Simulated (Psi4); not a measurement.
# AlNH3OF (SMILES [NH2][Al]([OH])[F]): B3LYP/cc-pVDZ, part 2 of 2

Psi4 1.11. The steps go on from the part before.

## Step 3: The distorted shape, same level

File alfh3no.inp:

```
memory 2200 MB

molecule molecule1 {
  N
  Al 1 R2
  O 2 R3 1 A3
  F 2 R4 3 A4 1 D4
  H 1 R5 2 A5 3 D5
  H 1 R6 5 A6 2 D6
  H 3 R7 2 A7 1 D7

  R2 = 1.755022
  R3 = 1.685314
  A3 = 124.92847
  R4 = 2.1374
  A4 = 116.99674
  D4 = -179.99075
  R5 = 1.006467
  A5 = 123.70293
  D5 = 179.98466
  R6 = 1.005602
  A6 = 110.5708
  D6 = 179.98801
  R7 = 0.954141
  A7 = 124.9467
  D7 = -0.08789
  symmetry c1
}

set puream true
set e_convergence 1e-09
set d_convergence 1e-08
set scf_type pk
set dft_radial_points 99
set dft_spherical_points 590

gradient("b3lyp/cc-pVDZ")
```

On the command line:

```bash
$ psi4 alfh3no.inp alfh3no.out -n 1
```

alfh3no.out:

```text
Psi4 1.11 release

gradient() will perform analytic gradient computation.

   => Loading Basis Set <=

    Name: CC-PVDZ
    Role: ORBITAL
    Keyword: BASIS

         ---------------------------------------------------------
                                   SCF
                              RKS Reference
                        1 Threads,   2098 MiB Core
         ---------------------------------------------------------

  ==> Geometry <==

    Molecular point group: c1
    Full point group: C1

    Geometry (in Angstrom), charge = 0, multiplicity = 1:

       Center              X                  Y                   Z               Mass
    ------------   -----------------  -----------------  -----------------  -----------------
         N           -0.000056050525    -0.144985351996    -1.829938391009    14.003074004430
         AL          -0.000056050525    -0.144985351996    -0.074916391009    26.981538530000
         O           -0.000056050525    -1.526719490941     0.890015755760    15.994914619570
         F            0.000251416380     1.740915378133     0.930994689338    18.998403162730
         H           -0.000280225344     0.692320429129    -2.388413816367     1.007825032230
         H           -0.000034502141    -0.961349045725    -2.417122945898     1.007825032230
         H           -0.001255760717    -2.422605108372     0.561728428777     1.007825032230

  Running in c1 symmetry.

  Rotational constants: A =      0.20774  B =      0.15320  C =      0.08817 [cm^-1]
  Rotational constants: A =   6227.78385  B =   4592.70489  C =   2643.35322 [MHz]
  Nuclear repulsion =  148.353455345075531

  Charge       = 0
  Multiplicity = 1
  Electrons    = 40
  Nalpha       = 20
  Nbeta        = 20

  ==> Algorithm <==

  SCF Algorithm Type is PK.
  DIIS enabled.
  MOM disabled.
  Fractional occupation disabled.
  Guess Type is SAD.
  Energy threshold   = 1.00e-09
  Density threshold  = 1.00e-08
  Integral threshold = 1.00e-12

  ==> Primary Basis <==

  Basis Set: CC-PVDZ
    Blend: CC-PVDZ
    Number of shells: 35
    Number of basis functions: 75
    Number of Cartesian functions: 79
    Spherical Harmonics?: true
    Max angular momentum: 2

  ==> DFT Potential <==

   => LibXC <=

    Version 7.1.2

   => Composite Functional: B3LYP <=

    B3LYP Hyb-GGA Exchange-Correlation Functional

    Deriv               =              1
    GGA                 =           TRUE
    Meta                =          FALSE

    Exchange Hybrid     =           TRUE
    MP2 Hybrid          =          FALSE

   => Exchange Functionals <=

    0.0800   Slater exchange
    0.7200         Becke 88

   => Exact (HF) Exchange <=

    0.2000               HF

   => Correlation Functionals <=

    0.1900   Vosko, Wilk & Nusair (VWN5_RPA)
    0.8100   Lee, Yang & Parr

   => LibXC Density Thresholds  <==

    XC_HYB_GGA_XC_B3LYP:  1.00E-15

   => Molecular Quadrature <=

    Radial Scheme          =       TREUTLER
    Pruning Scheme         =           NONE
    Nuclear Scheme         =       TREUTLER

    Blocking Scheme        =         OCTREE
    BS radius alpha        =              1
    Pruning alpha          =              1
    Radial Points          =             99
    Spherical Points       =            590
    Total Points           =         391889
    Total Blocks           =           2836
    Max Points             =            256
    Max Functions          =             75
    Weights Tolerance      =       1.00E-15

  ==> Integral Setup <==

  Using in-core PK algorithm.
   Calculation information:
      Number of atoms:                   7
      Number of AO shells:              35
      Number of primitives:            131
      Number of atomic orbitals:        79
      Number of basis functions:        75

      Integral cutoff                 1.00e-12
      Number of threads:                 1

  Performing in-core PK
  Using 8125350 doubles for integral storage.
  We computed 179130 shell quartets total.
  Whereas there are 198765 unique shell quartets.

  ==> DiskJK: Disk-Based J/K Matrices <==

    J tasked:                  Yes
    K tasked:                  Yes
    wK tasked:                  No
    Memory [MiB]:              925
    Schwarz Cutoff:          1E-12

  Cached 100.0% of DFT collocation blocks in 0.632 [GiB].

  Minimum eigenvalue in the overlap matrix is 1.6354153985E-02.
  Reciprocal condition number of the overlap matrix is 3.6203206093E-03.
    Using symmetric orthogonalization.

  ==> Pre-Iterations <==

  SCF Guess: Superposition of Atomic Densities via on-the-fly atomic UHF (no occupation information).

   -------------------------
    Irrep   Nso     Nmo
   -------------------------
     A         75      75
   -------------------------
    Total      75      75
   -------------------------

  ==> Iterations <==

                        Total Energy        Delta E     RMS |[F,P]|

   @RKS iter SAD:  -473.18378914029438   -4.73184e+02   0.00000e+00
   @RKS iter   1:  -473.64314221199788   -4.59353e-01   1.54620e-02 DIIS/ADIIS
   @RKS iter   2:  -472.61809613771328    1.02505e+00   2.52820e-02 DIIS/ADIIS
   @RKS iter   3:  -474.16517945749581   -1.54708e+00   2.60629e-03 DIIS/ADIIS
   @RKS iter   4:  -474.17214285776993   -6.96340e-03   2.02013e-03 DIIS/ADIIS
   @RKS iter   5:  -474.18063184849160   -8.48899e-03   2.35014e-04 DIIS/ADIIS
   @RKS iter   6:  -474.18077512638672   -1.43278e-04   6.79335e-05 DIIS
   @RKS iter   7:  -474.18078419501177   -9.06863e-06   3.19879e-05 DIIS
   @RKS iter   8:  -474.18078632357930   -2.12857e-06   2.50757e-06 DIIS
   @RKS iter   9:  -474.18078633662873   -1.30494e-08   2.16365e-07 DIIS
   @RKS iter  10:  -474.18078633675196   -1.23237e-10   4.26669e-08 DIIS
   @RKS iter  11:  -474.18078633675674   -4.77485e-12   7.25802e-09 DIIS
  Energy and wave function converged.

  ==> Post-Iterations <==

   Electrons on quadrature grid:
      Ntotal   =   40.0000009605 ; deviation = 9.605e-07

    Orbital Energies [Eh]
    ---------------------

    Doubly Occupied:

       1A    -56.113864     2A    -24.595105     3A    -19.143914
       4A    -14.324309     5A     -4.191549     6A     -2.747508
       7A     -2.743675     8A     -2.743043     9A     -1.034635
      10A     -0.992872    11A     -0.849165    12A     -0.524162
      13A     -0.498625    14A     -0.446321    15A     -0.350869
      16A     -0.342555    17A     -0.340931    18A     -0.304972
      19A     -0.303842    20A     -0.279517

    Virtual:

      21A     -0.050796    22A      0.007577    23A      0.042063
      24A      0.054478    25A      0.106518    26A      0.118488
      27A      0.144304    28A      0.211588    29A      0.221117
      30A      0.290071    31A      0.301545    32A      0.313475
      33A      0.362906    34A      0.370367    35A      0.535419
      36A      0.555684    37A      0.610854    38A      0.683910
      39A      0.721771    40A      0.783094    41A      0.867272
      42A      0.942972    43A      0.997345    44A      1.067149
      45A      1.144472    46A      1.225607    47A      1.235999
      48A      1.279394    49A      1.355947    50A      1.359641
      51A      1.386566    52A      1.438095    53A      1.486955
      54A      1.649941    55A      1.759958    56A      1.899183
      57A      1.991237    58A      2.051380    59A      2.087909
      60A      2.110519    61A      2.141525    62A      2.227494
      63A      2.397129    64A      2.634903    65A      2.731131
      66A      2.760750    67A      2.907700    68A      2.911492
      69A      2.967864    70A      3.637434    71A      3.676837
      72A      3.677824    73A      3.679677    74A      3.713436
      75A      3.732910

    Final Occupation by Irrep:
              A
    DOCC [    20 ]
    NA   [    20 ]
    NB   [    20 ]

  @RKS Final Energy:  -474.18078633675674

   => Energetics <=

    Nuclear Repulsion Energy =            148.3534553450755311
    One-Electron Energy =                -952.8080600184923696
    Two-Electron Energy =                 367.3136199358395402
    DFT Exchange-Correlation Energy =     -37.0398015991794622
    Empirical Dispersion Energy =           0.0000000000000000
    VV10 Nonlocal Energy =                  0.0000000000000000
    Total Energy =                       -474.1807863367567393

Computation Completed

Properties will be evaluated at   0.000000,   0.000000,   0.000000 [a0]

Properties computed using the SCF density matrix

 Multipole Moments:

 ------------------------------------------------------------------------------------
     Multipole            Electronic (a.u.)      Nuclear  (a.u.)        Total (a.u.)
 ------------------------------------------------------------------------------------

 L = 1.  Multiply by 2.5417464519 to convert [e a0] to [Debye]
 Dipole X            :          0.0005807           -0.0016576           -0.0010769
 Dipole Y            :          2.6415693           -4.0380769           -1.3965076
 Dipole Z            :          3.2950810           -4.7776281           -1.4825471
 Magnitude           :                                                    2.0367083

 ------------------------------------------------------------------------------------

	total time  =         21 seconds =       0.35 minutes

         ------------------------------------------------------------
                                   SCF GRAD
         ------------------------------------------------------------

  ==> Geometry <==

    Molecular point group: c1
    Full point group: C1

    Geometry (in Angstrom), charge = 0, multiplicity = 1:

       Center              X                  Y                   Z               Mass
    ------------   -----------------  -----------------  -----------------  -----------------
         N           -0.000056050525    -0.144985351996    -1.829938391009    14.003074004430
         AL          -0.000056050525    -0.144985351996    -0.074916391009    26.981538530000
         O           -0.000056050525    -1.526719490941     0.890015755760    15.994914619570
         F            0.000251416380     1.740915378133     0.930994689338    18.998403162730
         H           -0.000280225344     0.692320429129    -2.388413816367     1.007825032230
         H           -0.000034502141    -0.961349045725    -2.417122945898     1.007825032230
         H           -0.001255760717    -2.422605108372     0.561728428777     1.007825032230

  Nuclear repulsion =  148.353455345075531

  ==> Basis Set <==

  Basis Set: CC-PVDZ
    Blend: CC-PVDZ
    Number of shells: 35
    Number of basis functions: 75
    Number of Cartesian functions: 79
    Spherical Harmonics?: true
    Max angular momentum: 2

  ==> DirectJKGrad: Integral-Direct SCF Gradients <==

    Gradient:                    1
    J tasked:                  Yes
    K tasked:                  Yes
    wK tasked:                  No
    Integrals threads:           1
    Schwarz Cutoff:          1E-12

  ==> DFT Potential <==

   => LibXC <=

    Version 7.1.2

   => Composite Functional: B3LYP <=

    B3LYP Hyb-GGA Exchange-Correlation Functional

    Deriv               =              1
    GGA                 =           TRUE
    Meta                =          FALSE

    Exchange Hybrid     =           TRUE
    MP2 Hybrid          =          FALSE

   => Exchange Functionals <=

    0.0800   Slater exchange
    0.7200         Becke 88

   => Exact (HF) Exchange <=

    0.2000               HF

   => Correlation Functionals <=

    0.1900   Vosko, Wilk & Nusair (VWN5_RPA)
    0.8100   Lee, Yang & Parr

   => LibXC Density Thresholds  <==

    XC_HYB_GGA_XC_B3LYP:  1.00E-15

   => Molecular Quadrature <=

    Radial Scheme          =       TREUTLER
    Pruning Scheme         =           NONE
    Nuclear Scheme         =       TREUTLER

    Blocking Scheme        =         OCTREE
    BS radius alpha        =              1
    Pruning alpha          =              1
    Radial Points          =             99
    Spherical Points       =            590
    Total Points           =         391889
    Total Blocks           =           2836
    Max Points             =            256
    Max Functions          =             75
    Weights Tolerance      =       1.00E-15

  -Total Gradient:
     Atom            X                  Y                   Z
    ------   -----------------  -----------------  -----------------
       1        0.000002847753    -0.005663248165    -0.003189993884
       2       -0.000016313315    -0.085345164987    -0.037311005325
       3       -0.000007590730     0.001569634645    -0.014808008673
       4        0.000013117414     0.080311762213     0.043397640862
       5        0.000000311433    -0.007158672552     0.004788430044
       6       -0.000001235650     0.007784995993     0.004071800602
       7        0.000008914724     0.008503119294     0.003077576735

	total time  =         15 seconds =       0.25 minutes

    Psi4 run time: 0:00:35.67
```

Run time: 39 s. Hardware: 1 thread of AMD EPYC 7R43 (Zen 3), shared host; peak memory 1 GiB.

## Step 4: Outcome

This closing draws on all 2 parts.

Level: B3LYP/cc-pVDZ.

| quantity | value |
| --- | --- |
| first shape: total energy | -474.23500 Eh |
| first shape: dipole moment | 3.56 D |
| first shape: HOMO energy | -7.16 eV |
| first shape: LUMO energy | -0.39 eV |
| first shape: HOMO–LUMO gap | 6.76 eV |
| first shape: largest force on an atom | 1.383 eV/Å |
| distorted shape: total energy | -474.18079 Eh |
| distorted shape: dipole moment | 5.18 D |
| distorted shape: HOMO energy | -7.61 eV |
| distorted shape: LUMO energy | -1.38 eV |
| distorted shape: HOMO–LUMO gap | 6.22 eV |
| distorted shape: largest force on an atom | 4.790 eV/Å |
| energy change with the Al2–F4 bond stretched from 1.644 to 2.137 Å | 1.475 eV |

**Reading.** With the Al2–F4 bond stretched from 1.644 to 2.137 Å the energy rises by 1.48 eV (142 kJ/mol). The first shape isn't relaxed at this level, so the change isn't measured from a minimum. The largest force (first shape) is 1.38 eV/Å: the shape isn't a stationary point for this species at this level.
